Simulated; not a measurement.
# SiGe (NiAs type): Wannier functions and tight-binding models, part 3 of 3

Aim: build maximally localised Wannier functions for SiGe (NiAs type) from several sets of trial orbitals, and check spreads and centres, and how well the models interpolate the bands. The runs, in order: PBE, anion s p, 6×6×4; PBE, anion s p, 6×6×2; PBE, anion s p, 12×12×4; PBE, anion p, 6×6×4; PBE, all s p, disentangled, 6×6×4; r2SCAN, anion s p, 6×6×4; r2SCAN, anion p, 6×6×4; r2SCAN, all s p, disentangled, 6×6×4 (level, trial orbitals, Wannier mesh).

Plane waves, PAW.

### 8 r2SCAN, anion p, 6×6×4

The input, input.yaml:

```yaml
crystal:
  lattice:
    - [3.6862437516, 0.0, 0.0]
    - [-1.8431218758, 3.1923807334, 0.0]
    - [0.0, 0.0, 6.1306785876]
  atoms:
    - { symbol: Ge, position: [0.0, 0.0, 0.0] }
    - { symbol: Ge, position: [0.0, 0.0, 0.5] }
    - { symbol: Si, position: [0.3333333333, 0.6666666667, 0.25] }
    - { symbol: Si, position: [0.6666666667, 0.3333333333, 0.75] }
kpoints:
  mp_grid: { grid: [6, 6, 4] }
  band_path:
    path:
      - [[0.0, 0.0, 0.0], [0.5, 4.768266514091e-18, 0.0], [0.3333333333333, 0.3333333333333, 0.0], [0.0, 0.0, 0.0], [0.0, 0.0, 0.5], [0.5, 4.768266514091e-18, 0.5], [0.3333333333333, 0.3333333333333, 0.5], [0.0, 0.0, 0.5]]
      - [[0.5, 4.768266514091e-18, 0.5], [0.5, 4.768266514091e-18, 0.0]]
      - [[0.3333333333333, 0.3333333333333, 0.5], [0.3333333333333, 0.3333333333333, 0.0]]
    npoints: 10
hamiltonian:
  xc: r2scan
scf:
  occupations: { method: fermi_dirac, width: 0.02 }
  n_extra_bands: 6
output:
  forces: false
  stress: false
  eigenvalues: true
  wannier:
    kmesh: [6, 6, 4]
    projections: [{ species: Ge, l: p, shell: 4 }]
    minimise: true
    write_hr: true
    conv_tol: 1.0e-08
    max_iter: 3000
```

Run with:

```sh
dft run input.yaml --threads 4 --pin off --max-ram 3686MiB --backend cpu --events-out ev --progress --plain --runs-dir out
```

Standard output:

```text
Warning: RAYON_NUM_THREADS=4 ignored (pool sized by the plan → 4); use --threads N
scf.n_extra_bands = 6 over 18 filled bands (N_el = 36.0): the run solves 24 bands
Engine: dft, x86_64-unknown-linux-gnu
Pseudopotentials: kind: paw
Pseudopotential: Ge, paw, valence charge 14, recommended cutoff 500 eV (meta_gga), Ge.paw
Pseudopotential: Si, paw, valence charge 4, recommended cutoff 500 eV (meta_gga), Si.paw
Functional definition: r2SCAN
  parameter k0 = 0.174
  parameter k1 = 0.065
  parameter a1 = 4.9479
  exchange = r2scan_x(k0 = k0, k1 = k1, a1 = a1)
  correlation = r2scan_c
Crystal: 4 atoms, lattice volume = 72.145 Å³
Basis set: ecut = 500 eV, 1823 PW (Γ), exchange–correlation on 108×108×180 points (64 copies of the dense FFT grid, shifted against one another)
Bands: 24, of which v1, the nominal top of the filled ones, is band 18 counted from 1 (17 counted from 0)
Symmetry: 24 space group operations
Space group: P63/mmc (ITA 194), of the structure as read, at distance tolerance 4.2e-5 Å
k-points: 21 of 144
Non-local potential: Ge, projectors of the file, l = 0: 2, l = 1: 2, l = 2: 3, l = 3: 1
Non-local potential: Si, projectors of the file, l = 0: 2, l = 1: 2, l = 2: 2
PAW form: soft (Blöchl's): semilocal exchange-correlation on the pseudo side does not see the compensation charge
PAW frozen core: Ge, regenerated for the run's functional (the file was generated under x = pbe(κ = 0.804, μ = 0.2195149727645171), c = pbe(β = 0.06672455060314922))
PAW frozen core: Si, regenerated for the run's functional (the file was generated under x = pbe(κ = 0.804, μ = 0.2195149727645171), c = pbe(β = 0.06672455060314922))
PAW one-centre angular grid: Ge, 590 points (default); XC on 160 Gauss nodes
PAW one-centre angular grid: Si, 302 points (default); XC on 160 Gauss nodes
Initial density: superposition of atomic densities (neutral atoms: chi_scale 0, normalization atom), corrected by the library's trained network
Initial wavefunctions: pseudopotential atomic-orbital guess
Functional: x = r2scan, c = r2scan; τ floored in thin density (d = 2e-4 eV/Å³)
SCF iter   1: F=—  HF=-9881.893469 eV  |F-HF|=—  |Δ(HF+E_count)|=         —  Δρ=7.35e-3  dr2=4.49e-2  dr2_τ=7.50e-3  ethr=1.77e-3  ⟨swp⟩=6.4  Hψ=2492  notcnv=0
preconditioner: auto → Resta (q_TF=auto, 2.430 Å⁻¹)  ε∞=2.7  [insulator: Δε(μ)=0.159 eV  Ē_g=20.244 eV  σ=0.020 eV  W_gap=0.66  n_scr=22 (ndim 8)  ℏωp=26.2 eV  f_vac=0.000  D(μ)=0.94/eV (n_scr^D=2)  ε∞_Penn≈2.7]
SCF iter   2: F=—  HF=-9881.927017 eV  |F-HF|=—  |Δ(HF+E_count)|=   3.35e-2  Δρ=2.99e-3  dr2=5.94e-3  dr2_τ=5.69e-5  ethr=1.25e-4  ⟨swp⟩=2.2  Hψ=1149  notcnv=0  defer=32
SCF iter   3: F=—  HF=-9881.926709 eV  |F-HF|=—  |Δ(HF+E_count)|=   3.09e-4  Δρ=1.55e-3  dr2=1.22e-3  dr2_τ=1.92e-5  ethr=1.65e-5  ⟨swp⟩=3.0  Hψ=939  notcnv=0  defer=32
SCF iter   4: F=—  HF=-9881.926780 eV  |F-HF|=—  |Δ(HF+E_count)|=   7.17e-5  Δρ=2.96e-4  dr2=5.17e-5  dr2_τ=3.43e-7  ethr=3.40e-6  ⟨swp⟩=2.0  Hψ=643  notcnv=0  defer=32
SCF iter   5: F=—  HF=-9881.926794 eV  |F-HF|=—  |Δ(HF+E_count)|=   1.30e-5  Δρ=4.34e-5  dr2=1.73e-6  dr2_τ=1.63e-8  ethr=1.44e-7  ⟨swp⟩=2.0  Hψ=587  notcnv=0  defer=32
SCF iter   6: F=-9881.926794 eV  HF=-9881.926794 eV  |F-HF|=1.70e-8  |Δ(HF+E_count)|=   4.10e-7  Δρ=8.08e-6  dr2=5.08e-8  dr2_τ=8.67e-10  ethr=2.78e-10  ⟨swp⟩=5.3  Hψ=1691  notcnv=0
SCF 1 converged in 6 iterations: F = -9881.926794 eV  dr2 = 5.08e-8
NSCF: frozen V_eff on 93 k-points
NSCF: frozen V_eff on 25 k-points
the Wannier pass solved 25 of the 144 points of its mesh, and has the states at the others by symmetry: states obtained by the crystal's operations at points that were solved too leave a residual of 2.99e-13 eV (read by the count's bands and the next), within 5.56e-6 eV
NSCF: frozen V_eff on 25 k-points
the Wannier pass solved 25 of the 144 points of its mesh, and has the states at the others by symmetry: states obtained by the crystal's operations at points that were solved too leave a residual of 2.24e-13 eV (read by the count's bands and the next), within 5.56e-6 eV
SCF converged after 6 iterations
Free energy (F): -9881.926794 eV
Harris-Foulkes:  -9881.926794 eV  (|F-HF|=1.70e-8)
Internal energy: -9881.925710 eV  (E = F + TS)
E sigma→0 (E₀):  -9881.926252 eV
Entropy (-TS):   -0.001084 eV (-0.271 meV/atom)
Fermi energy:    9.648359 eV
--- Per-component energies (eV) ---
  E_band       = -249.776186
  E_kinetic    = 300.787430
  E_local      = -4939.472162  (includes V_loc(G=0)·N_el)
  E_nonlocal   = 887.182105
  E_hartree    = 2187.881723
  E_xc         = -241.136030
  E_vxc        = -235.863551  (∫ρ·V_xc dr)
  E_paw        = -5103.525007  (= ΣΔE_a)
  E_vpaw       = -650.040523  (= ΣTr[D̂ρ^β])
  E_aug_tail   = 0.000027  (compensation charges beyond the density's cutoff)
  E_vtau       = 11.878197  (kinetic-family band-sum trace: ∫τ·v_τ [+ j·A + Jᵃ·Aᵃ] dr)
  E_ewald      = -2971.319400
  E_core_change = -2.324397  (= ΣΔE_core)
  E_smearing   = -0.001084  (= −TS)
  E_closure    = -0.000000  (closes the sum)
  Σ components = -9881.926794   (vs F -9881.926794, Δ=0.00e0)
--- Band table (eV; the first three rows and the last of 21) ---
  k-point 0: bands = ["-15.7086", "-15.6850", "-15.6850", "-15.6556", "-15.6556", "-15.6319", "-15.6319", "-15.6286", "-15.6247", "-15.6247", "-4.3026", "-0.3934", "-0.0180", "8.9635", "8.9635", "10.0371", "10.4630", "10.8766", "10.8766", "12.5798", "12.5798", "13.0954", "14.7031", "14.7031"]
  k-point 1: bands = ["-15.6968", "-15.6806", "-15.6806", "-15.6597", "-15.6597", "-15.6403", "-15.6311", "-15.6311", "-15.6260", "-15.6260", "-4.0461", "-1.9990", "2.0655", "7.6780", "9.1856", "9.1856", "10.5493", "10.5493", "11.3944", "12.5605", "12.5605", "12.7448", "13.9674", "13.9674"]
  k-point 2: bands = ["-15.6699", "-15.6699", "-15.6699", "-15.6699", "-15.6685", "-15.6685", "-15.6287", "-15.6287", "-15.6287", "-15.6287", "-3.2770", "-3.2770", "4.7433", "4.7433", "9.7984", "9.7984", "9.7984", "9.7984", "12.0554", "12.0554", "13.0274", "13.0274", "13.0274", "13.0274"]
  k-point 20: bands = ["-15.6776", "-15.6776", "-15.6748", "-15.6748", "-15.6590", "-15.6590", "-15.6222", "-15.6222", "-15.6214", "-15.6214", "0.2689", "0.2689", "1.5224", "1.5224", "4.1200", "4.1200", "8.6675", "8.6675", "10.2743", "10.2743", "11.6801", "11.6801", "16.9872", "16.9872"]
Wannier search: line search 1 of at most 3000: gauge-dependent spread (as the search counts it) 4.8405993 Å², largest recent change 1.2e-1 Å² and fall left 1.1e-3 Å² against conv_tol 1.0e-8 Å², 0 stops escaped
```

Run time: 19 s. Hardware: 4 threads of AMD EPYC (Zen 3), shared host; peak memory 0.52 GiB.

wannier.win names the bands that the functions span: combinations of 11-23 (counted from 1; 18 are filled by count, though the bands overlap). Combinations are drawn from entangled bands, so such a model needn't follow any one band.

The head of wannier.spreads.toml:

```toml
omega_i_ang2 = 29.662622288749546
omega_d_ang2 = 0.00000000000000000016442739632879746
omega_od_ang2 = 4.837594001406692
omega_total_ang2 = 34.50021629015624
least_projectability = 0.5228161772462152
b_vectors_match_mmn = true
n_iter = 31
converged = true
rejected_fitted_steps = 1
```

The functions (centres in Å, on-site energies from the highest level of the last filled band):

| n | x | y | z | spread (Å²) | on-site (eV) | nearest atoms | distance (Å) |
| --- | --- | --- | --- | --- | --- | --- | --- |
| 1 | 0.000 | 0.000 | 0.000 | 6.698 | -6.775 | Ge1 | 0.00 |
| 2 | 0.000 | 0.000 | 0.000 | 5.280 | -5.920 | Ge1 | 0.00 |
| 3 | 0.000 | 0.000 | 0.000 | 5.272 | -5.937 | Ge1 | 0.00 |
| 4 | 0.000 | 0.000 | 3.065 | 6.698 | -6.775 | Ge2 | 0.00 |
| 5 | 0.000 | 0.000 | 3.065 | 5.280 | -5.920 | Ge2 | 0.00 |
| 6 | 0.000 | 0.000 | 3.065 | 5.272 | -5.937 | Ge2 | 0.00 |

Along the path each interpolated band stays within 1.94, 3.39, 2.47, 2.81, 2.24, 2.24 eV of the nearest computed level, from the lowest band up.

Misses of an eV or more mean that the model does not follow those bands.

### 9 r2SCAN, all s p, disentangled, 6×6×4

input.yaml: that of step 8 with these lines changed.

```diff
@@ -22,3 +22,3 @@
   occupations: { method: fermi_dirac, width: 0.02 }
-  n_extra_bands: 6
+  n_extra_bands: 16
 output:
@@ -29,3 +29,7 @@
     kmesh: [6, 6, 4]
-    projections: [{ species: Ge, l: p, shell: 4 }]
+    projections:
+      - { species: Ge, l: s, shell: 4 }
+      - { species: Ge, l: p, shell: 4 }
+      - { species: Si, l: s, shell: 3 }
+      - { species: Si, l: p, shell: 3 }
     minimise: true
@@ -34 +38,2 @@
     max_iter: 3000
+    disentanglement: { window: [-15.12, 26.88], frozen_window: [2.88, 12.38] }
```

Run with:

```sh
dft run input.yaml --threads 4 --pin off --max-ram 3686MiB --backend cpu --events-out ev --progress --plain --runs-dir out
```

Standard output:

```text
Warning: RAYON_NUM_THREADS=4 ignored (pool sized by the plan → 4); use --threads N
scf.n_extra_bands = 16 over 18 filled bands (N_el = 36.0): the run solves 34 bands
[... 10 set-up lines as earlier in the session ...]
Crystal: 4 atoms, lattice volume = 72.145 Å³
Basis set: ecut = 500 eV, 1823 PW (Γ), exchange–correlation on 108×108×180 points (64 copies of the dense FFT grid, shifted against one another)
Bands: 34, of which v1, the nominal top of the filled ones, is band 18 counted from 1 (17 counted from 0)
[... 2 set-up lines as earlier in the session ...]
k-points: 21 of 144
[... 10 set-up lines as earlier in the session ...]
SCF iter   1: F=—  HF=-9881.893330 eV  |F-HF|=—  |Δ(HF+E_count)|=         —  Δρ=7.34e-3  dr2=4.49e-2  dr2_τ=7.50e-3  ethr=1.77e-3  ⟨swp⟩=5.9  Hψ=3380  notcnv=0  defer=66
preconditioner: auto → Resta (q_TF=auto, 2.430 Å⁻¹)  ε∞=2.1  [insulator: Δε(μ)=0.159 eV  Ē_g=25.048 eV  σ=0.020 eV  W_gap=0.66  n_scr=22 (ndim 8)  ℏωp=26.2 eV  f_vac=0.000  D(μ)=0.94/eV (n_scr^D=2)  ε∞_Penn≈2.1]
SCF iter   2: F=—  HF=-9881.926624 eV  |F-HF|=—  |Δ(HF+E_count)|=   3.33e-2  Δρ=2.84e-3  dr2=4.73e-3  dr2_τ=6.10e-5  ethr=1.25e-4  ⟨swp⟩=2.0  Hψ=1394  notcnv=0  defer=202
SCF iter   3: F=—  HF=-9881.926632 eV  |F-HF|=—  |Δ(HF+E_count)|=   7.54e-6  Δρ=1.51e-3  dr2=1.03e-3  dr2_τ=1.76e-5  ethr=1.31e-5  ⟨swp⟩=3.0  Hψ=1012  notcnv=0  defer=202
SCF iter   4: F=—  HF=-9881.926781 eV  |F-HF|=—  |Δ(HF+E_count)|=   1.49e-4  Δρ=2.79e-4  dr2=4.18e-5  dr2_τ=3.02e-7  ethr=2.87e-6  ⟨swp⟩=2.1  Hψ=649  notcnv=0  defer=202
SCF iter   5: F=—  HF=-9881.926794 eV  |F-HF|=—  |Δ(HF+E_count)|=   1.27e-5  Δρ=3.53e-5  dr2=1.04e-6  dr2_τ=1.05e-8  ethr=1.16e-7  ⟨swp⟩=2.0  Hψ=626  notcnv=0  defer=202
SCF iter   6: F=-9881.926794 eV  HF=-9881.926794 eV  |F-HF|=1.31e-8  |Δ(HF+E_count)|=   3.87e-7  Δρ=6.66e-6  dr2=3.35e-8  dr2_τ=5.60e-10  ethr=2.78e-10  ⟨swp⟩=9.1  Hψ=3298  notcnv=0
SCF 1 converged in 6 iterations: F = -9881.926794 eV  dr2 = 3.35e-8
NSCF: frozen V_eff on 93 k-points
NSCF: frozen V_eff on 25 k-points
the Wannier pass solved 25 of the 144 points of its mesh, and has the states at the others by symmetry: states obtained by the crystal's operations at points that were solved too leave a residual of 3.81e-13 eV (read by the count's bands and the next), within 5.56e-6 eV
NSCF: frozen V_eff on 25 k-points
the Wannier pass solved 25 of the 144 points of its mesh, and has the states at the others by symmetry: states obtained by the crystal's operations at points that were solved too leave a residual of 4.29e-13 eV (read by the count's bands and the next), within 5.56e-6 eV
SCF converged after 6 iterations
Free energy (F): -9881.926794 eV
Harris-Foulkes:  -9881.926794 eV  (|F-HF|=1.31e-8)
Internal energy: -9881.925710 eV  (E = F + TS)
E sigma→0 (E₀):  -9881.926252 eV
Entropy (-TS):   -0.001084 eV (-0.271 meV/atom)
Fermi energy:    9.648369 eV
--- Per-component energies (eV) ---
  E_band       = -249.775538
  E_kinetic    = 300.787364
  E_local      = -4939.471416  (includes V_loc(G=0)·N_el)
  E_nonlocal   = 887.181906
  E_hartree    = 2187.881013
  E_xc         = -241.135999
  E_vxc        = -235.863500  (∫ρ·V_xc dr)
  E_paw        = -5103.524808  (= ΣΔE_a)
  E_vpaw       = -650.041704  (= ΣTr[D̂ρ^β])
  E_aug_tail   = 0.000027  (compensation charges beyond the density's cutoff)
  E_vtau       = 11.878187  (kinetic-family band-sum trace: ∫τ·v_τ [+ j·A + Jᵃ·Aᵃ] dr)
  E_ewald      = -2971.319400
  E_core_change = -2.324397  (= ΣΔE_core)
  E_smearing   = -0.001084  (= −TS)
  E_closure    = -0.000000  (closes the sum)
  Σ components = -9881.926794   (vs F -9881.926794, Δ=0.00e0)
--- Band table (eV; the first three rows and the last of 21) ---
  k-point 0: bands = ["-15.7085", "-15.6850", "-15.6850", "-15.6556", "-15.6556", "-15.6319", "-15.6319", "-15.6286", "-15.6247", "-15.6247", "-4.3026", "-0.3934", "-0.0180", "8.9635", "8.9635", "10.0371", "10.4630", "10.8765", "10.8765", "12.5798", "12.5798", "13.0954", "14.7030", "14.7030", "14.9170", "15.2563", "16.4515", "16.4515", "17.3541", "17.3541", "18.1029", "18.1451", "21.4591", "25.9575"]
  k-point 1: bands = ["-15.6968", "-15.6805", "-15.6805", "-15.6596", "-15.6596", "-15.6403", "-15.6310", "-15.6310", "-15.6260", "-15.6260", "-4.0461", "-1.9990", "2.0655", "7.6780", "9.1856", "9.1856", "10.5493", "10.5493", "11.3944", "12.5605", "12.5605", "12.7448", "13.9674", "13.9674", "15.3670", "15.9353", "17.5057", "17.5057", "18.4761", "18.5597", "18.5597", "18.9510", "21.7597", "23.0571"]
  k-point 2: bands = ["-15.6699", "-15.6699", "-15.6699", "-15.6699", "-15.6685", "-15.6685", "-15.6287", "-15.6287", "-15.6287", "-15.6287", "-3.2770", "-3.2770", "4.7433", "4.7433", "9.7984", "9.7984", "9.7984", "9.7984", "12.0554", "12.0554", "13.0274", "13.0274", "13.0274", "13.0274", "15.7997", "15.7997", "19.8218", "19.8218", "19.8218", "19.8218", "20.4880", "20.4880", "21.0906", "21.0906"]
  k-point 20: bands = ["-15.6776", "-15.6776", "-15.6747", "-15.6747", "-15.6590", "-15.6590", "-15.6221", "-15.6221", "-15.6214", "-15.6214", "0.2689", "0.2689", "1.5224", "1.5224", "4.1200", "4.1200", "8.6675", "8.6675", "10.2743", "10.2743", "11.6801", "11.6801", "16.9872", "16.9872", "17.7011", "17.7011", "18.9644", "18.9644", "22.1310", "22.1310", "25.1511", "25.1511", "25.7799", "25.7799"]
Wannier search: line search 1 of at most 3000: gauge-dependent spread (as the search counts it) 11.3694642 Å², largest recent change 4.1e0 Å² and fall left 1.1e-2 Å² against conv_tol 1.0e-8 Å², 0 stops escaped
Wannier search: line search 100 of at most 3000: gauge-dependent spread (as the search counts it) 5.8193707 Å², largest recent change 1.9e-8 Å² and fall left 3.3e-10 Å² against conv_tol 1.0e-8 Å², 1 stop escaped
WARN: <dir> 20 periodic images of 20 elements of H(R) lie 4.88e-4 to 1.95e-3 Å beyond their element's nearest image, near the 9.77e-4 Å window within which an element is shared among its images; whether they share it moves the interpolated H(k) by 7.3e-3 eV (Frobenius norm, root mean square over the Brillouin zone); at the model's own mesh points H(k) does not change
```

It took 45 s on 4 threads of AMD EPYC (Zen 3), shared host; peak memory 0.64 GiB.

The windows are typed on the program's own energy scale, on which the last band filled by count tops at 11.17 eV (the bands overlap, so it is not filled everywhere).

The head of wannier.spreads.toml:

```toml
omega_i_ang2 = 24.30768000087801
omega_d_ang2 = 0.05437986782812487
omega_od_ang2 = 5.764990783521939
omega_total_ang2 = 30.12705065222807
least_projectability = 0.5760810302790198
b_vectors_match_mmn = true
n_iter = 101
converged = true
rejected_fitted_steps = 2
dis_converged = true
dis_n_iter = 193
dis_n_moved = 0
dis_level_miss = 0.018210109060340214
```

The functions (centres in Å, on-site energies from the highest level of the last filled band):

| n | x | y | z | spread (Å²) | on-site (eV) | nearest atoms | distance (Å) |
| --- | --- | --- | --- | --- | --- | --- | --- |
| 1 | -0.365 | 0.388 | -0.206 | 1.926 | -2.133 | Ge1 | 0.57 |
| 2 | -0.351 | -0.401 | 2.860 | 1.925 | -2.128 | Ge2 | 0.57 |
| 3 | 0.000 | 0.000 | 0.631 | 2.091 | -3.081 | Ge1 | 0.63 |
| 4 | 0.518 | 0.123 | -0.206 | 1.925 | -2.133 | Ge1 | 0.57 |
| 5 | -0.153 | -0.510 | -0.206 | 1.926 | -2.133 | Ge1 | 0.57 |
| 6 | 0.000 | 0.000 | 3.695 | 2.068 | -3.172 | Ge2 | 0.63 |
| 7 | 0.523 | -0.104 | 2.860 | 1.925 | -2.128 | Ge2 | 0.57 |
| 8 | -0.171 | 0.504 | 2.860 | 1.925 | -2.128 | Ge2 | 0.57 |
| 9 | -0.624 | 1.768 | 1.374 | 1.766 | -1.741 | Si3 | 0.74 |
| 10 | 1.219 | 1.424 | 4.755 | 1.770 | -1.724 | Si4 | 0.74 |
| 11 | 0.000 | 2.128 | 2.011 | 1.906 | -0.404 | Si3 | 0.48 |
| 12 | 0.624 | 1.768 | 1.374 | 1.766 | -1.741 | Si3 | 0.74 |
| 13 | 0.000 | 2.849 | 1.374 | 1.766 | -1.742 | Si3 | 0.74 |
| 14 | 1.843 | 1.064 | 4.120 | 1.902 | -0.420 | Si4 | 0.48 |
| 15 | 2.467 | 1.425 | 4.755 | 1.770 | -1.724 | Si4 | 0.74 |
| 16 | 1.843 | 0.343 | 4.755 | 1.770 | -1.724 | Si4 | 0.74 |

Along the path each interpolated band stays within 0.01, 0.02, 0.03, 0.04, 0.06, 0.07, 0.05, 0.04, 0.12, 0.12, 0.42, 0.43 and so on, 1.63 at most for the rest, eV of the nearest computed level, from the lowest band up; bands outside the frozen window needn't match, and between the mesh's points a coarse mesh lets the others stray too.

Misses of an eV or more mean that the model does not follow those bands.

### 10 Comparison

| run | functions | total spread (Å²) | invariant part (Å²) | mean spread (Å²) | largest miss of a band (eV) | time |
| --- | --- | --- | --- | --- | --- | --- |
| PBE, anion s p, 6×6×4 | 8 | 27.542 | 22.492 | 3.443 | 0.71 | 15 s |
| PBE, anion s p, 6×6×2 | 8 | 23.736 | 18.856 | 2.967 | 0.95 | 12 s |
| PBE, anion s p, 12×12×4 | 8 | 31.269 | 26.573 | 3.909 | 0.71 | 35 s |
| PBE, anion p, 6×6×4 | 6 | 35.049 | 30.088 | 5.841 | 3.26 | 13 s |
| PBE, all s p, disentangled, 6×6×4 | 16 | 30.054 | 24.208 | 1.878 | 1.40 | 43 s |
| r2SCAN, anion s p, 6×6×4 | 8 | 26.867 | 21.898 | 3.358 | 0.72 | 21 s |
| r2SCAN, anion p, 6×6×4 | 6 | 34.500 | 29.663 | 5.750 | 3.39 | 19 s |
| r2SCAN, all s p, disentangled, 6×6×4 | 16 | 30.127 | 24.308 | 1.883 | 1.63 | 45 s |

### 11 Outcome

This closing draws on all 3 parts.

```
                                          quantity                                 value
               total spread, PBE, anion s p, 6×6×4             27.54 Å² over 8 functions
               total spread, PBE, anion s p, 6×6×2             23.74 Å² over 8 functions
             total spread, PBE, anion s p, 12×12×4             31.27 Å² over 8 functions
                 total spread, PBE, anion p, 6×6×4             35.05 Å² over 6 functions
   total spread, PBE, all s p, disentangled, 6×6×4            30.05 Å² over 16 functions
            total spread, r2SCAN, anion s p, 6×6×4             26.87 Å² over 8 functions
              total spread, r2SCAN, anion p, 6×6×4             34.50 Å² over 6 functions
total spread, r2SCAN, all s p, disentangled, 6×6×4            30.13 Å² over 16 functions
                          centres of the first set  0.56 to 0.69 Å from the nearest atom
```

With PBE, anion s p, 6×6×4 the 8 functions move off the atoms, with a mean spread of 3.44 Å²; 82 % of the total is gauge invariant. The total spread goes from 23.74 Å² on 6×6×2 to 31.27 Å² on 12×12×4: finite differences in k understate it on coarse meshes, while the largest miss of a band goes from 0.95 to 0.71 eV. On one set and mesh the functional gives 27.54 (PBE), 26.87 (r2SCAN) Å². The disentangled models miss some band by up to 1.6 eV, which may lie outside their frozen windows.
